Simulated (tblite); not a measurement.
**CH4AlBr (SMILES [AlH2][CH2]Br): GFN2-xTB**

Wanted: a geometry optimisation of CH4AlBr. Input form: a Python script.

The results are computed with tblite 0.8.0.

19 further runs of the same task are left out: 19 set aside as unsound or not needed.

## (1) The system as given

CH4AlBr: 7 atoms, total charge 0, spin state singlet. As SMILES, `[AlH2][CH2]Br`. The shape comes from GFN2-xTB, which is rough for such elements, and wasn't checked as a minimum. The run starts from this shape.

Bond lengths: Al1–C2 2.011 Å, Al1–Br3 2.456 Å, C2–Br3 2.040 Å, Al1–H4 1.540 Å, Al1–H5 1.541 Å, C2–H6 1.093 Å, C2–H7 1.093 Å. Some angles: Al1–C2–Br3 74.6°, C2–Al1–Br3 53.2°, Al1–Br3–C2 52.2°, Al1–C2–H6 125.2°, Al1–C2–H7 125.7°, Br3–C2–H6 103.8°, Br3–C2–H7 103.8°, C2–Al1–H4 119.4°, C2–Al1–H5 119.3°, Br3–Al1–H4 108.6°.

## (2) A structure relaxation at GFN2-xTB

geom.xyz reads:

```xyz
7

Al    -0.670240     0.174620    -0.808670
C      0.905920     0.021420     0.430870
Br    -0.678790    -0.726270     1.475590
H     -0.974820    -0.971570    -1.790940
H     -1.500040     1.472910    -0.817700
H      1.284320     0.823320     1.070340
H      1.633640    -0.794420     0.440510
```

calc.py reads:

```python
import json
import numpy as np
from tblite.interface import Calculator
from tblite.interface import symbols_to_numbers
from scipy.optimize import minimize

symbols = list(map(str, np.loadtxt("geom.xyz", skiprows=2, usecols=0, dtype=str, ndmin=1)))
numbers = np.array(symbols_to_numbers(symbols))
positions = np.loadtxt("geom.xyz", skiprows=2, usecols=(1, 2, 3), ndmin=2) / 0.52917721

calc = Calculator("GFN2-xTB", numbers, positions, charge=0, uhf=0)
calc.set("verbosity", 0)
calc.set("accuracy", 0.01)
last, frames, energies, grads = [None], [], [], []

def fun(x):
    calc.update(x.reshape(-1, 3))
    last[0] = calc.singlepoint(last[0])
    return float(last[0].get('energy')), last[0].get('gradient').ravel()

def show(x):
    e, g = fun(x)
    frames.append(x.reshape(-1, 3).tolist())
    energies.append(e)
    grads.append(g.reshape(-1, 3).tolist())
    print(f"{len(energies) - 1:4d} {e:16.9f} {np.abs(g).max():12.3e} {np.linalg.norm(g):12.3e}")

print("step      energy/Eh       max grad     grad norm")
show(positions.ravel())
opt = minimize(fun, positions.ravel(), jac=True, method="BFGS", callback=show, options={"gtol": 3e-05, "maxiter": 500})
print("converged:", opt.success, "-", opt.message)
fun(opt.x)
res = last[0]
final = opt.x.reshape(-1, 3)
print("final geometry (angstrom)")
for s, p in zip(symbols, final * 0.529177210903):
    print(f"{s:<2} {p[0]:12.6f} {p[1]:12.6f} {p[2]:12.6f}")
print(f"total energy: {res.get('energy'):.8f} Eh")
eps = np.atleast_2d(res.get("orbital-energies")) * 27.211386
occ = np.atleast_2d(res.get("orbital-occupations"))
filled = occ.sum(axis=0) if eps.shape[0] == 1 else occ[0]
homo = np.nonzero(filled > 0.5)[0].max()
print(f"HOMO {eps[0, homo]:.4f} eV")
if homo + 1 < eps.shape[1]:
    print(f"LUMO {eps[0, homo + 1]:.4f} eV, gap {eps[0, homo + 1] - eps[0, homo]:.4f} eV")
mu = res.get("dipole") * 2.541746
print(f"|mu|: {np.linalg.norm(mu):.4f} D, components " + " ".join(f"{c:.4f}" for c in mu))
q = res.get("charges")
print("Charges:", " ".join(f"{s}{i + 1}={c:+.4f}" for i, (s, c) in enumerate(zip(symbols, q))))
out = {k: np.asarray(res.get(k)).tolist() for k in ("energy", "gradient", "charges", "dipole", "orbital-energies", "orbital-occupations")}
out.update(symbols=symbols, positions=(positions * 0.529177210903).tolist(), final=final.tolist(), frames=frames, step_energies=energies, grads=grads, success=bool(opt.success))
json.dump(out, open("results.json", "w"))
```

Started as:

```bash
python calc.py
```

Output:

```text
step      energy/Eh       max grad     grad norm
   0     -9.324039575    1.876e-04    4.174e-04
   1     -9.324039724    1.205e-04    3.108e-04
   2     -9.324039932    1.059e-04    2.077e-04
   3     -9.324040021    1.140e-04    2.066e-04
   4     -9.324040076    9.364e-05    1.838e-04
   5     -9.324040138    9.187e-05    1.665e-04
   6     -9.324040192    1.284e-04    1.852e-04
   7     -9.324040264    1.369e-04    2.136e-04
   8     -9.324040337    1.027e-04    2.069e-04
   9     -9.324040401    1.076e-04    1.711e-04
  10     -9.324040448    8.145e-05    1.512e-04
  11     -9.324040488    6.448e-05    1.495e-04
  12     -9.324040524    5.790e-05    1.422e-04
  13     -9.324040556    7.502e-05    1.291e-04
  14     -9.324040585    7.841e-05    1.264e-04
  15     -9.324040615    6.842e-05    1.317e-04
  16     -9.324040644    5.845e-05    1.308e-04
  17     -9.324040672    6.441e-05    1.269e-04
  18     -9.324040702    7.777e-05    1.339e-04
  19     -9.324040737    6.732e-05    1.455e-04
  20     -9.324040771    6.409e-05    1.325e-04
  21     -9.324040793    4.551e-05    9.580e-05
  22     -9.324040806    3.827e-05    7.780e-05
  23     -9.324040817    4.486e-05    8.333e-05
  24     -9.324040830    5.048e-05    8.812e-05
  25     -9.324040840    2.920e-05    6.543e-05
converged: True - Optimization terminated successfully.
final geometry (angstrom)
Al    -0.670897     0.175213    -0.807893
C      0.905624     0.023715     0.431186
Br    -0.677977    -0.728402     1.475931
H     -0.975202    -0.972930    -1.788491
H     -1.499047     1.473755    -0.821719
H      1.285461     0.821744     1.074369
H      1.632028    -0.793086     0.436617
total energy: -9.32404084 Eh
HOMO -11.3419 eV
LUMO -7.2156 eV, gap 4.1263 eV
|mu|: 2.9075 D, components 2.2668 1.0680 -1.4746
Charges: Al1=+0.3884 C2=-0.1156 Br3=-0.1072 H4=-0.1582 H5=-0.1582 H6=+0.0754 H7=+0.0754
```

Wall time 0.74 s (1 thread of Intel Xeon at 2.70GHz, shared host).

The path in brief:

```csv
step,energy from the first frame kept (eV),largest force (eV/Å)
0,0.0000,0.0122
2,0.0000,0.0078
4,0.0000,0.0053
6,0.0000,0.0071
8,0.0000,0.0070
10,0.0000,0.0047
12,0.0000,0.0038
14,0.0000,0.0044
16,0.0000,0.0035
18,0.0000,0.0049
20,0.0000,0.0036
22,0.0000,0.0023
24,0.0000,0.0030
25,0.0000,0.0020
```

After the run. Bond lengths: Al1–C2 2.011 Å, Al1–Br3 2.456 Å, C2–Br3 2.041 Å, Al1–H4 1.540 Å, Al1–H5 1.540 Å, C2–H6 1.093 Å, C2–H7 1.093 Å. Some angles: Al1–C2–Br3 74.6°, C2–Al1–Br3 53.2°, Al1–Br3–C2 52.1°, Al1–C2–H6 125.5°, Al1–C2–H7 125.5°, Br3–C2–H6 103.7°, Br3–C2–H7 103.8°, C2–Al1–H4 119.4°, C2–Al1–H5 119.4°, Br3–Al1–H4 108.5°.

## (3) Outcome

At GFN2-xTB:

| quantity | value |
| --- | --- |
| total energy at the end | -9.32404 Eh |
| dipole moment | 2.91 D |
| HOMO energy | -11.34 eV |
| LUMO energy | -7.22 eV |
| HOMO–LUMO gap | 4.13 eV |

In words: At the final geometry: Bond lengths: Al1–C2 2.011 Å, Al1–Br3 2.456 Å, C2–Br3 2.041 Å, Al1–H4 1.540 Å, Al1–H5 1.540 Å, C2–H6 1.093 Å, C2–H7 1.093 Å. Some angles: Al1–C2–Br3 74.6°, C2–Al1–Br3 53.2°, Al1–Br3–C2 52.1°, Al1–C2–H6 125.5°, Al1–C2–H7 125.5°, Br3–C2–H6 103.7°, Br3–C2–H7 103.8°, C2–Al1–H4 119.4°, C2–Al1–H5 119.4°, Br3–Al1–H4 108.5°. The optimisation took 25 steps and changed the energy by -0.000 eV.
